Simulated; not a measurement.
# BeRhS3: a trial structure relaxed, part 2 of 2

Aim: relax a trial structure of BeRhS3 and see where it ends.

DFT PBE, scalar-relativistic, plane waves, PAW. Earlier steps stand in the parts before.

## (4) Final relaxation

The end of the coarse run is made exact in the group found at a tolerance of 0.06 Å and reduced to its primitive cell. The moments had died out, so spin is switched off.

The input, input.yaml:

```yaml
crystal:
  lattice:
    - [4.6255003906, 0.0, 0.0]
    - [0.0, 4.6255003906, 0.0]
    - [0.0, 0.0, 4.6255003906]
  atoms:
    - { symbol: Be, position: [0.0, 0.0, 0.0] }
    - { symbol: Rh, position: [0.5, 0.5, 0.5] }
    - { symbol: S, position: [0.0, 0.5, 0.5] }
    - { symbol: S, position: [0.5, 0.0, 0.5] }
    - { symbol: S, position: [0.5, 0.5, 0.0] }
basis:
  ecutwfc: 420
kpoints:
  mp_grid: { grid: [8, 8, 8] }
hamiltonian:
  xc: pbe
scf:
  occupations: { method: gaussian, width: 0.1 }
output:
  forces: true
  stress: true
  eigenvalues: true
relax:
  adjacent_minimum: "off"
  f_tol: 0.01
  max_steps: 80
  cell: { stress_tol: 0.05 }
```

Command:

```console
$ dft run input.yaml --threads 1 --pin off --max-ram 2560MiB --backend cpu --events-out ev --progress --plain --runs-dir out
```

The program printed:

```text
Warning: RAYON_NUM_THREADS=1 ignored (pool sized by the plan → 1); use --threads N
Engine: dft, x86_64-unknown-linux-gnu
Pseudopotentials: kind: paw
Pseudopotential: Be, paw, valence charge 2, recommended cutoff 420 eV (normal), Be.paw
Pseudopotential: Rh, paw, valence charge 17, recommended cutoff 420 eV (normal), Rh.paw
Pseudopotential: S, paw, valence charge 6, recommended cutoff 420 eV (normal), S.paw
Functional definition: PBE
  parameter kappa = 0.804
  parameter beta = 0.06672455060314922
  exchange = pbe_x(kappa = kappa, mu = beta*pi^2/3)
  correlation = pbe_c(beta = beta)
Crystal: 5 atoms, lattice volume = 98.964 Å³
Basis set: ecut = 420 eV, 1935 PW (Γ), exchange–correlation on 64×64×64 points (8 copies of the dense FFT grid, shifted against one another)
Bands: 24, of which v1, the nominal top of the filled ones, is band 19 counted from 1 (18 counted from 0)
Symmetry: 48 space group operations
Space group: Pm-3m (ITA 221), of the structure as read, at distance tolerance 4.6e-5 Å
k-points: 35 of 512
Non-local potential: Be, projectors of the file, l = 0: 2, l = 1: 2, l = 2: 1
Non-local potential: Rh, projectors of the file, l = 0: 3, l = 1: 2, l = 2: 2, l = 3: 1
Non-local potential: S, projectors of the file, l = 0: 2, l = 1: 2, l = 2: 2
PAW form: soft (Blöchl's): semilocal exchange-correlation on the pseudo side does not see the compensation charge
PAW one-centre angular grid: Be, 110 points (default); XC on 64 Gauss nodes
PAW one-centre angular grid: Rh, 590 points (default); XC on 64 Gauss nodes
PAW one-centre angular grid: S, 110 points (default); XC on 64 Gauss nodes
Initial density: superposition of atomic densities (neutral atoms: chi_scale 0, normalization atom), corrected by the library's trained network
Initial wavefunctions: pseudopotential atomic-orbital guess
Functional: x = pbe(κ = 0.804, μ = 0.2195149727645171), c = pbe(β = 0.06672455060314922)
SCF iter   1: F=—  HF=-9197.757429 eV  |F-HF|=—  |Δ(HF+E_count)|=         —  Δρ=1.17e-2  dr2=3.12e-1  ethr=1.77e-3  ⟨swp⟩=5.9  Hψ=3958  notcnv=0
preconditioner: auto → Kerker (q_TF=auto, 2.316 Å⁻¹)  [metal: Δε(μ)=0.044 eV  Ē_g=7.147 eV  σ=0.100 eV  W_gap=0.24  n_scr=18 (ndim 8)  ℏωp=20.1 eV  f_vac=0.000  D(μ)=7.61/eV (n_scr^D=80)]
SCF iter   2: F=—  HF=-9197.732087 eV  |F-HF|=—  |Δ(HF+E_count)|=   2.53e-2  Δρ=4.89e-3  dr2=7.38e-2  ethr=8.42e-4  ⟨swp⟩=1.0  Hψ=1120  notcnv=0
SCF iter   3: F=—  HF=-9197.723685 eV  |F-HF|=—  |Δ(HF+E_count)|=   8.40e-3  Δρ=1.09e-3  dr2=4.39e-3  ethr=1.99e-4  ⟨swp⟩=1.0  Hψ=826  notcnv=0
SCF iter   4: F=—  HF=-9197.722825 eV  |F-HF|=—  |Δ(HF+E_count)|=   8.61e-4  Δρ=2.21e-4  dr2=1.26e-4  ethr=1.19e-5  ⟨swp⟩=1.4  Hψ=869  notcnv=0
SCF iter   5: F=—  HF=-9197.722810 eV  |F-HF|=—  |Δ(HF+E_count)|=   1.43e-5  Δρ=5.13e-5  dr2=3.64e-6  ethr=3.41e-7  ⟨swp⟩=2.4  Hψ=1194  notcnv=0
SCF iter   6: F=—  HF=-9197.723188 eV  |F-HF|=—  |Δ(HF+E_count)|=   3.78e-4  Δρ=1.65e-5  dr2=3.85e-7  ethr=9.84e-9  ⟨swp⟩=2.0  Hψ=1336  notcnv=0  defer=5
SCF iter   7: F=-9197.723189 eV  HF=-9197.723189 eV  |F-HF|=1.06e-8  |Δ(HF+E_count)|=   1.05e-7  Δρ=3.86e-6  dr2=2.63e-8  ethr=2.70e-10  ⟨swp⟩=6.3  Hψ=3221  notcnv=0
SCF 1 converged in 7 iterations: F = -9197.723189 eV  dr2 = 2.63e-8
relax step   1: F+E_penalty+E_count = -9197.72318852 eV  Δ(F+E_penalty+E_count) = +0.000e0 eV  max|allowed force component| = 8.136e-29 eV/Å  Δτ_max = 0.0000 Å  P = -0.389 GPa  Ω = 98.964 Å³  (7 SCF iters, dr2 threshold 1.00e-7 eV, accepted)
Crystal: 5 atoms, lattice volume = 98.541 Å³
Initial density: handed on by an earlier stage of this run
Initial wavefunctions: those handed on with the density
iter 1 solved again at ethr=1.79e-7 eV; its pass at ethr=3.10e-3 eV (dr2=6.63e-5 eV) is discarded
SCF iter   1: F=—  HF=-9197.723447 eV  |F-HF|=—  |Δ(HF+E_count)|=         —  Δρ=2.75e-4  dr2=9.19e-5  ethr=1.79e-7  ⟨swp⟩=2.0  Hψ=4319  notcnv=0
preconditioner: auto → Kerker (q_TF=auto, 2.317 Å⁻¹)  [metal: Δε(μ)=0.022 eV  Ē_g=7.098 eV  σ=0.100 eV  W_gap=0.13  n_scr=18 (ndim 8)  ℏωp=20.1 eV  f_vac=0.000  D(μ)=8.07/eV (n_scr^D=92)]
SCF iter   2: F=—  HF=-9197.723820 eV  |F-HF|=—  |Δ(HF+E_count)|=   3.73e-4  Δρ=1.36e-4  dr2=2.10e-5  ethr=1.79e-7  ⟨swp⟩=1.1  Hψ=845  notcnv=0
SCF iter   3: F=—  HF=-9197.723817 eV  |F-HF|=—  |Δ(HF+E_count)|=   3.05e-6  Δρ=1.97e-5  dr2=5.05e-7  ethr=5.67e-8  ⟨swp⟩=1.2  Hψ=847  notcnv=0
iter 4 did not close the SCF: its close was put off for the readings that it lacked (scf_convergence_deferred on its scf_iter line)
SCF iter   4: F=-9197.723817 eV  HF=-9197.723817 eV  |F-HF|=4.89e-10  |Δ(HF+E_count)|=   7.38e-8  Δρ=5.20e-6  dr2=3.79e-8  ethr=1.37e-9  ⟨swp⟩=2.1  Hψ=1294  notcnv=0
iter 5 did not close the SCF: its close was put off for the readings that it lacked (scf_convergence_deferred on its scf_iter line)
SCF iter   5: F=-9197.723817 eV  HF=-9197.723817 eV  |F-HF|=4.44e-10  |Δ(HF+E_count)|=   6.56e-9  Δρ=1.59e-6  dr2=3.19e-9  ethr=1.02e-10  ⟨swp⟩=2.0  Hψ=1339  notcnv=0
SCF iter   6: F=-9197.723817 eV  HF=-9197.723817 eV  |F-HF|=1.00e-10  |Δ(HF+E_count)|=  5.48e-10  Δρ=5.17e-7  dr2=4.07e-10  ethr=8.61e-12  ⟨swp⟩=1.0  Hψ=2358  notcnv=0
SCF 2 converged in 6 iterations: F = -9197.723817 eV  dr2 = 4.07e-10
relax step   2: F+E_penalty+E_count = -9197.72381670 eV  Δ(F+E_penalty+E_count) = -6.282e-4 eV  max|allowed force component| = 1.498e-28 eV/Å  Δτ_max = 0.0000 Å  P = -0.037 GPa  Ω = 98.541 Å³  energy of the carried Pulay correction = +6.456e-5 eV  (6 SCF iters, dr2 threshold 3.78e-7 eV, accepted)
Initial wavefunctions: pseudopotential atomic-orbital guess (no wavefunctions were taken with the density)
iter 1 solved again at ethr=1.87e-7 eV; its pass at ethr=3.10e-3 eV (dr2=6.91e-5 eV) is discarded
SCF iter   1: F=—  HF=-9197.723369 eV  |F-HF|=—  |Δ(HF+E_count)|=         —  Δρ=7.66e-6  dr2=3.83e-8  ethr=1.87e-7  ⟨swp⟩=3.0  Hψ=6235  notcnv=0
eigensolver tolerance schedule: the retry pair's looser diagonalisation over-reported the residual by 1801.43 of it (diagonalisation noise at 0.12 of the residual, at the tolerance the schedule requests for it); recorded, not acted on — ethr = c·dr2/N_el stays at c = 1.0e-1
preconditioner: auto → Kerker (q_TF=auto, 2.317 Å⁻¹)  [metal: Δε(μ)=0.023 eV  Ē_g=7.098 eV  σ=0.100 eV  W_gap=0.13  n_scr=18 (ndim 8)  ℏωp=20.1 eV  f_vac=0.000  D(μ)=8.05/eV (n_scr^D=80)]
SCF iter   2: F=—  HF=-9197.723750 eV  |F-HF|=—  |Δ(HF+E_count)|=   3.81e-4  Δρ=3.15e-6  dr2=6.05e-9  ethr=1.04e-10  ⟨swp⟩=2.3  Hψ=1544  notcnv=0
SCF iter   3: F=—  HF=-9197.723750 eV  |F-HF|=—  |Δ(HF+E_count)|=  6.04e-10  Δρ=1.91e-6  dr2=2.73e-9  ethr=1.64e-11  ⟨swp⟩=1.0  Hψ=840  notcnv=0
SCF iter   4: F=—  HF=-9197.723750 eV  |F-HF|=—  |Δ(HF+E_count)|=  3.27e-10  Δρ=2.62e-7  dr2=1.84e-10  ethr=7.37e-12  ⟨swp⟩=1.1  Hψ=842  notcnv=0
iter 5 did not close the SCF: its close was put off for the readings that it lacked (scf_convergence_deferred on its scf_iter line)
SCF iter   5: F=-9197.723750 eV  HF=-9197.723750 eV  |F-HF|=1.82e-11  |Δ(HF+E_count)|=  1.27e-11  Δρ=1.16e-7  dr2=3.00e-11  ethr=1.00e-12  ⟨swp⟩=1.0  Hψ=840  notcnv=0
SCF iter   6: F=-9197.723750 eV  HF=-9197.723750 eV  |F-HF|=5.46e-12  |Δ(HF+E_count)|=  1.82e-12  Δρ=4.07e-8  dr2=2.77e-12  ethr=1.00e-12  ⟨swp⟩=2.1  Hψ=2477  notcnv=0
SCF 3 converged in 6 iterations: F = -9197.723750 eV  dr2 = 2.77e-12
relax step   3: F+E_penalty+E_count = -9197.72374974 eV  Δ(F+E_penalty+E_count) = +6.696e-5 eV  max|allowed force component| = 4.123e-29 eV/Å  Δτ_max = 0.0000 Å  P = -0.036 GPa  Ω = 98.541 Å³  stress off target by 3.63e-2 GPa  SCF on the basis re-selected at this cell (its energy is not comparable with the rows above)  (6 SCF iters)
basis re-selected at this cell: Δ(F+E_penalty+E_count) = +6.696e-5 eV, ΔP = +0.000 GPa vs the last step (what re-selecting the basis moved, of the pressure what is left beyond the Pulay correction that the steps carried, after the strain that the cell walked since its last selection, with what the two solves' SCF thresholds leave and, on support functions, any second-order correction that the steps lacked; it is no measure of the basis error at this ecutwfc). This SCF's stress stands 3.63e-2 GPa from its target on what of the cell is left free (relax.cell.stress_tol is 5.00e-2 GPa) and its largest allowed force component is 4.12e-29 eV/Å (relax.f_tol is 1.00e-2 eV/Å): within both
SCF converged after 6 iterations
Free energy (F): -9197.723750 eV
Harris-Foulkes:  -9197.723750 eV  (|F-HF|=5.46e-12)
Internal energy: -9197.683478 eV  (E = F + TS)
E sigma→0 (E₀):  -9197.703614 eV
Entropy (-TS):   -0.040272 eV (-8.054 meV/atom)
Fermi energy:    6.614312 eV
--- Per-component energies (eV) ---
  E_band       = -334.265669
  E_kinetic    = 903.146778
  E_local      = -3881.364292  (includes V_loc(G=0)·N_el)
  E_nonlocal   = 446.611867
  E_hartree    = 1519.167063
  E_xc         = -526.269745
  E_vxc        = -552.997481  (∫ρ·V_xc dr)
  E_paw        = -5447.442696  (= ΣΔE_a)
  E_vpaw       = -287.997631  (= ΣTr[D̂ρ^β])
  E_aug_tail   = 0.000861  (compensation charges beyond the density's cutoff)
  E_ewald      = -2211.533312
  E_smearing   = -0.040272  (= −TS)
  E_closure    = -0.000000  (closes the sum)
  Σ components = -9197.723750   (vs F -9197.723750, Δ=0.00e0)
--- Forces (eV/Å), atoms counted from 1 ---
  atom   1  Be     0.00000000    -0.00000000     0.00000000
  atom   2  Rh     0.00000000    -0.00000000     0.00000000
  atom   3  S     -0.00000000    -0.00000000     0.00000000
  atom   4  S      0.00000000    -0.00000000    -0.00000000
  atom   5  S      0.00000000     0.00000000    -0.00000000
  max |Σ_I F_I| component: 5.09e-29 eV/Å
--- Stress (GPa, compression-positive) ---
       -0.036342       0.000000      -0.000000
        0.000000      -0.036342       0.000000
       -0.000000       0.000000      -0.036342
  P = ⅓ Tr σ = -0.0363 GPa (-0.363 kbar)
--- Band table (eV; the first three rows and the last of 35) ---
  k-point 0: bands = ["-72.2099", "-40.1477", "-40.1477", "-40.1477", "-7.2622", "-5.5193", "-5.5193", "2.2995", "2.2995", "2.2995", "3.8198", "3.8198", "3.8198", "5.3435", "5.3435", "5.5657", "5.5657", "5.5657", "5.5953", "6.0781", "6.0781", "6.0781", "11.4290", "11.4290"]
  k-point 1: bands = ["-72.2099", "-40.1479", "-40.1477", "-40.1477", "-7.1972", "-5.5291", "-5.5141", "1.9669", "2.3250", "2.3250", "3.6715", "3.6715", "3.8231", "4.7071", "5.3332", "5.4837", "5.7059", "5.7059", "5.9233", "6.1305", "6.1305", "6.7183", "11.1040", "11.2419"]
  k-point 2: bands = ["-72.2099", "-40.1486", "-40.1477", "-40.1477", "-7.0255", "-5.5650", "-5.5015", "1.3328", "2.3985", "2.3985", "3.3702", "3.3702", "3.8310", "3.9059", "5.2237", "5.3861", "5.9067", "5.9067", "6.3254", "6.3254", "6.7393", "7.3618", "10.4784", "10.8795"]
  k-point 34: bands = ["-72.2098", "-40.1493", "-40.1493", "-40.1493", "-5.4873", "-5.4873", "-5.4873", "-0.0053", "0.8402", "0.8402", "1.2826", "1.2826", "1.2826", "5.4242", "6.1175", "6.1175", "6.1175", "7.0955", "7.0955", "7.0955", "11.7924", "11.7924", "11.7924", "11.8910"]
--- Relaxed structure (2 steps of the walk, 2 accepted, 1 SCFs on fresh bases) ---
  F+E_penalty+E_count = -9197.72374974 eV   max|allowed force component| = 4.123e-29 eV/Å   (the final SCF, on the basis selected at the relaxed cell)
  cell:  # Å, volume = 98.5408 Å³
    - [4.618901438737383, 1.1234591342258874e-34, -3.209883240645393e-35]
    - [4.81482486096809e-35, 4.618901438737383, 1.6049416203226965e-35]
    - [1.6049416203226965e-35, 1.6049416203226965e-35, 4.618901438737383]
  atoms:
    - { symbol: Be, position: [3.6866291808304594e-37, -1.0843027002442527e-38, -8.132270251831896e-38] }
    - { symbol: Rh, position: [0.49999999999999994, 0.49999999999999994, 0.49999999999999994] }
    - { symbol: S, position: [-1.7348843203907995e-37, 0.49999999999999994, 0.49999999999999994] }
    - { symbol: S, position: [0.49999999999999994, 4.337210800976957e-38, 0.49999999999999994] }
    - { symbol: S, position: [0.49999999999999994, 0.49999999999999994, 4.0661351259159536e-38] }
```

Wall time 12 s (1 thread of AMD EPYC 7B13 (Zen 3), shared host); peak memory 0.46 GiB.

The steps of the relaxation:

| step | energy from step 1 (eV/cell) | largest force component (eV/Å) | pressure (GPa) | volume (Å³) |
| --- | --- | --- | --- | --- |
| 1 | 0.0000 | 0.0000 | -0.39 | 98.96 |
| 2 | -0.0006 | 0.0000 | -0.04 | 98.54 |
| 3 | -0.0006 | 0.0000 | -0.04 | 98.54 |

Step 1 is the start. Step 3 repeats the geometry before it on a plane-wave basis chosen anew for that cell, so its energy need not be comparable with the rows above.

|  | before | after | change |
| --- | --- | --- | --- |
| a (Å) | 4.626 | 4.619 | -0.1 % |
| b (Å) | 4.626 | 4.619 | -0.1 % |
| c (Å) | 4.626 | 4.619 | -0.1 % |
| volume (Å³/atom) | 19.79 | 19.71 | -0.4 % |
| shortest distance (Å) | 2.313 | 2.309 | -0.1 % |
| space group (0.01 Å) | Pm-3m | Pm-3m | same |

Forces and stress were held to the start's 48 operations: a distortion of lower symmetry was not tested.

## (5) Summary of results

The summary covers parts 1 to 2. Changes of volume or cell count from the first structure of part 1.

| quantity | value |
| --- | --- |
| symmetry at the end (tolerance 0.05 Å) | space group Pm-3m (No. 221) |
| conventional cell | a = 4.619 Å, b = 4.619 Å, c = 4.619 Å, α = 90.00°, β = 90.00°, γ = 90.00° |
| volume | 19.71 Å³/atom |
| energy over the elements | +0.83 eV/atom |
| gap on the mesh | none (metal) |

What this shows: The space group Pm-3m (No. 221) is kept, and the volume per atom grows by 18.3 % from the first guess. With a positive formation energy it can't be a ground state. No finished test with a distortion of lower symmetry is shown, so the end may be a saddle point. A spin-polarised run here lost its starting moments, which speaks against magnetism, though one start doesn't rule it out. Other magnetic orders were not searched.
